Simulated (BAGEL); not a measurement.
# B3LYP/6-31G(d) (density fitting with qzvpp-jkfit, spherical functions) run of C2H2BF (SMILES C#CBF)

Aim: the energy change on altering one bond length of C2H2BF at B3LYP/6-31G* (density fitting with qzvpp-jkfit, spherical functions), from 2 runs. 

The results are computed with BAGEL 1.2.2.

21 further runs of the same task are left out: 21 set aside as unsound or not needed.

## Step 1: The molecule

C2H2BF: 6 atoms, total charge 0, spin state singlet. SMILES: `C#CBF`. The coordinates come from a PBE0-D4/def2-TZVP relaxation.

Bond lengths: C1–C2 1.206 Å, C2–B3 1.520 Å, B3–F4 1.320 Å, C1–H5 1.066 Å, B3–H6 1.195 Å. Angles: C1–C2–B3 177.2°, C2–B3–F4 119.6°, C2–C1–H5 179.5°, C2–B3–H6 122.2°, F4–B3–H6 118.2°.

## Step 2: The energy at B3LYP/6-31G(d) (density fitting with qzvpp-jkfit, spherical functions)

The input, dft.json:

```json
{ "bagel": [

{
  "title": "molecule",
  "basis": "6-31gs.json",
  "df_basis": "qzvpp-jkfit",
  "angstrom": true,
  "geometry": [
    { "atom": "C", "xyz": [   -0.021100,    0.988400,   -1.258500 ] },
    { "atom": "C", "xyz": [    0.000900,    0.222400,   -0.327200 ] },
    { "atom": "B", "xyz": [    0.026000,   -0.684600,    0.891800 ] },
    { "atom": "F", "xyz": [    0.064900,   -1.994400,    0.729000 ] },
    { "atom": "H", "xyz": [   -0.040400,    1.658500,   -2.087600 ] },
    { "atom": "H", "xyz": [    0.011700,   -0.254300,    2.006400 ] }
  ]
},
{
  "title": "ks",
  "xc_func": "b3lyp"
},
{
  "title": "print",
  "file": "orbitals.molden",
  "orbitals": true
}

]}
```

The basis set 6-31G* is read from a file made from the Basis Set Exchange's data (not shown).

Started as:

```bash
$ BAGEL_NUM_THREADS=1 BAGEL dft.json > dft.out
```

Log:

```text
* using 1 threads per process

  ===============================================================
  ===============================================================

  *** Geometry ***

  { "atom" : "C", "xyz" : [     -0.039873,      1.867805,     -2.378220 ] },
  { "atom" : "C", "xyz" : [      0.001701,      0.420275,     -0.618318 ] },
  { "atom" : "B", "xyz" : [      0.049133,     -1.293707,      1.685258 ] },
  { "atom" : "F", "xyz" : [      0.122643,     -3.768870,      1.377610 ] },
  { "atom" : "H", "xyz" : [     -0.076345,      3.134111,     -3.944992 ] },
  { "atom" : "H", "xyz" : [      0.022110,     -0.480557,      3.791546 ] },

  Number of auxiliary basis functions:      338

  Since a DF basis is specified, we compute 2- and 3-index integrals:
    o Being stored without compression. Storage requirement is 0.010 GB

  Number of basis functions:       60
  Number of electrons      :       28

    * METHOD: MOLECULE                             0.12

  *** Kohn-Sham DFT ***

    * Removing 9315 points whose weight is below 1.00e-10
    * Grid points: 80121

  === Nuclear Repulsion ===
    82.5902523211

       - DIIS with orbital gradients will be used.

  === KS iteration (b3lyp / 6-31gs.json) ===
      0       -180.03392129          0.15304776           0.28
      1       -143.06067341          0.17730505           0.28
      2       -153.19532441          0.23869293           0.27
      3       -190.67572689          0.14592144           0.31
      4       -194.54906940          0.11217560           0.30
      5       -200.88440033          0.06410338           0.30
      6       -199.88951670          0.08533546           0.33
      7       -199.44309181          0.10988959           0.29
      8       -201.91014262          0.02870463           0.27
      9       -202.03166804          0.01662269           0.22
     10       -202.08860708          0.00178801           0.21
     11       -202.08938371          0.00042337           0.24
     12       -202.08942632          0.00013288           0.22
     13       -202.08943057          0.00002195           0.29
     14       -202.08943069          0.00000479           0.29
     15       -202.08943070          0.00000366           0.30
     16       -202.08943070          0.00000104           0.31
     17       -202.08943070          0.00000078           0.29
     18       -202.08943070          0.00000028           0.31
     19       -202.08943070          0.00000008           0.28
     20       -202.08943070          0.00000002           0.30
     21       -202.08943070          0.00000001           0.30
     22       -202.08943070          0.00000001           0.29
    * SCF iteration converged.

    * Permanent dipole moment:
           (    0.014360,    -0.491803,     0.318406) a.u.

    * METHOD: KS                                   6.83

    * METHOD: PRINT                                0.01

  ===============================================================
```

It took 7.5 s on 1 thread of Intel Xeon Platinum 8488C (Sapphire Rapids), shared host; peak memory 0.24 GiB.

## Step 3: The distorted shape

The input, input.json:

```json
{ "bagel": [

{
  "title": "molecule",
  "basis": "6-31gs.json",
  "df_basis": "qzvpp-jkfit",
  "angstrom": true,
  "geometry": [
    { "atom": "C", "xyz": [   -0.026934,    1.184851,   -1.234082 ] },
    { "atom": "C", "xyz": [   -0.004934,    0.418851,   -0.302782 ] },
    { "atom": "B", "xyz": [    0.020166,   -0.488149,    0.916218 ] },
    { "atom": "F", "xyz": [    0.064900,   -1.994400,    0.729000 ] },
    { "atom": "H", "xyz": [   -0.046234,    1.854951,   -2.063182 ] },
    { "atom": "H", "xyz": [    0.005866,   -0.057849,    2.030818 ] }
  ]
},
{
  "title": "ks",
  "xc_func": "b3lyp"
},
{
  "title": "print",
  "file": "orbitals.molden",
  "orbitals": true
}

]}
```

The basis set 6-31G* is read from a file made from the Basis Set Exchange's data (not shown).

Started as:

```bash
$ BAGEL_NUM_THREADS=1 BAGEL input.json > input.out
```

Log:

```text
* using 1 threads per process

  ===============================================================
  ===============================================================

  *** Geometry ***

  { "atom" : "C", "xyz" : [     -0.050898,      2.239044,     -2.332077 ] },
  { "atom" : "C", "xyz" : [     -0.009324,      0.791514,     -0.572175 ] },
  { "atom" : "B", "xyz" : [      0.038108,     -0.922468,      1.731401 ] },
  { "atom" : "F", "xyz" : [      0.122643,     -3.768870,      1.377610 ] },
  { "atom" : "H", "xyz" : [     -0.087370,      3.505349,     -3.898849 ] },
  { "atom" : "H", "xyz" : [      0.011085,     -0.109319,      3.837690 ] },

  Number of auxiliary basis functions:      338

  Since a DF basis is specified, we compute 2- and 3-index integrals:
    o Being stored without compression. Storage requirement is 0.010 GB

  Number of basis functions:       60
  Number of electrons      :       28

    * METHOD: MOLECULE                             0.11

  *** Kohn-Sham DFT ***

    * Removing 9077 points whose weight is below 1.00e-10
    * Grid points: 80359

  === Nuclear Repulsion ===
    78.9679428230

       - DIIS with orbital gradients will be used.

  === KS iteration (b3lyp / 6-31gs.json) ===
      0       -180.96984975          0.14507908           0.27
      1       -144.23104189          0.17809977           0.27
      2       -152.14578456          0.24375540           0.27
      3       -189.89611923          0.14575721           0.22
      4       -195.59823234          0.10407231           0.22
      5       -201.06317840          0.06032867           0.22
      6       -200.44884812          0.07648873           0.23
      7       -197.82596353          0.13064189           0.27
      8       -201.87861408          0.02966993           0.34
      9       -202.01469032          0.01602311           0.32
     10       -202.06854475          0.00174768           0.32
     11       -202.06921680          0.00059263           0.32
     12       -202.06929854          0.00026154           0.24
     13       -202.06931553          0.00002922           0.31
     14       -202.06931572          0.00001187           0.31
     15       -202.06931575          0.00000499           0.31
     16       -202.06931576          0.00000206           0.31
     17       -202.06931576          0.00000077           0.31
     18       -202.06931576          0.00000021           0.31
     19       -202.06931576          0.00000009           0.33
     20       -202.06931576          0.00000002           0.31
     21       -202.06931576          0.00000002           0.30
     22       -202.06931576          0.00000001           0.31
     23       -202.06931576          0.00000000           0.33
    * SCF iteration converged.

    * Permanent dipole moment:
           (    0.025985,    -0.886600,     0.363661) a.u.

    * METHOD: KS                                   7.39

    * METHOD: PRINT                                0.01

  ===============================================================
```

Wall time 7.8 s (1 thread of Intel Xeon Platinum 8488C (Sapphire Rapids), shared host); peak memory 0.24 GiB.

## Step 4: Outcome

Level: B3LYP/6-31G* (density fitting with qzvpp-jkfit, spherical functions).

| quantity | value |
| --- | --- |
| first shape: total energy | -202.08943 Eh |
| first shape: dipole moment | 1.49 D |
| first shape: HOMO energy | -7.97 eV |
| first shape: LUMO energy | -1.62 eV |
| first shape: HOMO–LUMO gap | 6.34 eV |
| distorted shape: total energy | -202.06932 Eh |
| distorted shape: dipole moment | 2.44 D |
| distorted shape: HOMO energy | -8.24 eV |
| distorted shape: LUMO energy | -2.18 eV |
| distorted shape: HOMO–LUMO gap | 6.06 eV |
| energy change with the B3–F4 bond stretched from 1.320 to 1.519 Å | 0.547 eV |

What this shows: With the B3–F4 bond stretched from 1.320 to 1.519 Å the energy rises by 0.55 eV (52.8 kJ/mol). The first shape isn't relaxed at this level, so the change isn't measured from a minimum.
